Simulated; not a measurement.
# H2O (SMILES O) at HSE06/aug-cc-pVTZ

What is the electronic atomisation energy of H2O at HSE06/aug-cc-pVTZ? 

The calculation is run with an electronic-structure code.

## Step 1: Starting point

H2O has 3 atoms, charge 0, and is taken as a singlet. SMILES: `O`. Geometry: relaxed at PBE0-D4/def2-TZVP.

Bond lengths: O1–H2 0.960 Å, O1–H3 0.960 Å. Angles: H2–O1–H3 105.1°.

## Step 2: The energy at HSE06/aug-cc-pVTZ

run.yaml reads:

```yaml
crystal:
  periodic: [false, false, false]
  atoms:
    - {symbol: O, position_ang: [-0.302700, 0.200200, -0.140600]}
    - {symbol: H, position_ang: [0.466500, 0.548400, 0.315300]}
    - {symbol: H, position_ang: [-0.163800, -0.748600, -0.174700]}
basis:
  gaussian:
    orbitals: aug-cc-pVTZ
hamiltonian:
  xc: hse06
accuracy: high
output:
  orbitals: {seedname: orbitals}
```

Started as:

```
$ dft run run.yaml --threads 1 --pin off --max-ram 3480MiB --events-out events.jsonl --progress --plain --runs-dir runs
```

The program printed:

```text
Warning: RAYON_NUM_THREADS=1 ignored (pool sized by the plan → 1); use --threads N
Functional definition: HSE06
  name "HSE06"
  parameter a = 0.25
  parameter omega = 0.11/bohr
  exchange = pbe_x - a*pbe_x_sr(omega) + a*exact_x_sr(omega)
  correlation = pbe_c
1351 factors; integrals over basis functions are off by at most 2.9e-9 eV
81 factors; integrals over basis functions are off by at most 1.7e-9 eV
mean field evaluation 1: about -2073.9948 eV, gradient 5.2e1 eV
mean field evaluation 2: about -2064.2551 eV, gradient 8.9e1 eV
mean field evaluation 4: about -2078.3079 eV, gradient 4.3e-1 eV
mean field evaluation 8: about -2078.3091 eV, gradient 2.6e-3 eV
mean field evaluation 16: about -2078.3091 eV, gradient 4.5e-8 eV
mean field -2078.30910388 eV, -76.3764508391 hartree, gradient 4.5e-8 eV, S^2 0.000000; 0 other end points of the search recorded, 0 dependent functions left out
reference -2078.30910730 eV, -76.3764509649 hartree; 5, 5 occupied and 87, 87 virtual orbitals, 1351 factors
Total energy: -2078.30910730 eV, -76.3764509649 hartree
```

Run time: 1.7 s. Hardware: 1 thread of Arm Neoverse V2, shared host; peak memory 0.17 GiB.

## Step 3: The H atom, same level

molecule.yaml reads:

```yaml
basis:
  gaussian:
    orbitals: aug-cc-pVTZ
crystal:
  periodic: [false, false, false]
  atoms:
    - {symbol: H, position_ang: [0.000000, 0.000000, 0.000000]}
magnetization:
  spin_polarized: true
  initial_magnetization: 1
hamiltonian:
  xc: {name: HSE06}
accuracy: high
```

Run the same way, it converges to -0.50086 Eh (log not shown).

## Step 4: The O atom, same level

input.yaml reads:

```yaml
crystal:
  periodic: [false, false, false]
  atoms:
    - symbol: O
      position_ang: [0.000000, 0.000000, 0.000000]
basis:
  gaussian: {orbitals: aug-cc-pVTZ}
magnetization: {spin_polarized: true, initial_magnetization: 2}
hamiltonian: {xc: hse06}
accuracy: high
```

Started as:

```
$ dft run input.yaml --threads 1 --pin off --max-ram 3480MiB --events-out events.jsonl --progress --plain --runs-dir runs
```

The program printed (excerpt; [...] marks lines left out):

```text
Warning: RAYON_NUM_THREADS=1 ignored (pool sized by the plan → 1); use --threads N
[... 6 set-up lines as earlier in the session ...]
490 factors; integrals over basis functions are off by at most 2.0e-9 eV
62 factors; integrals over basis functions are off by at most 2.6e-10 eV
mean field evaluation 1: about -2041.0309 eV, gradient 7.8e0 eV
mean field evaluation 2: about -2041.1414 eV, gradient 4.3e0 eV
mean field evaluation 4: about -2041.2028 eV, gradient 5.2e-2 eV
mean field evaluation 8: about -2041.2030 eV, gradient 6.5e-4 eV
mean field -2041.20297134 eV, -75.0128256197 hartree, gradient 7.1e-9 eV, S^2 2.003984; 0 other end points of the search recorded, 0 dependent functions left out
reference -2041.20297467 eV, -75.0128257422 hartree; 5, 3 occupied and 41, 43 virtual orbitals, 490 factors
Total energy: -2041.20297467 eV, -75.0128257422 hartree
```

It took 0.68 s on 1 thread of Arm Neoverse V2, shared host.

## Step 5: Outcome

At HSE06/aug-cc-pVTZ:

```
                     quantity         value
       molecule: total energy  -76.37645 Eh
        molecule: HOMO energy      -8.66 eV
        molecule: LUMO energy      -0.61 eV
      molecule: HOMO–LUMO gap       8.05 eV
         H atom: total energy   -0.50086 Eh
                 H atom: ⟨S²⟩         0.750
         O atom: total energy  -75.01283 Eh
                 O atom: ⟨S²⟩         2.004
electronic atomisation energy      9.848 eV
```

**Reading.** Taking the molecule apart into free atoms costs 9.85 eV (227 kcal/mol), before zero-point energy and without spin-orbit coupling.
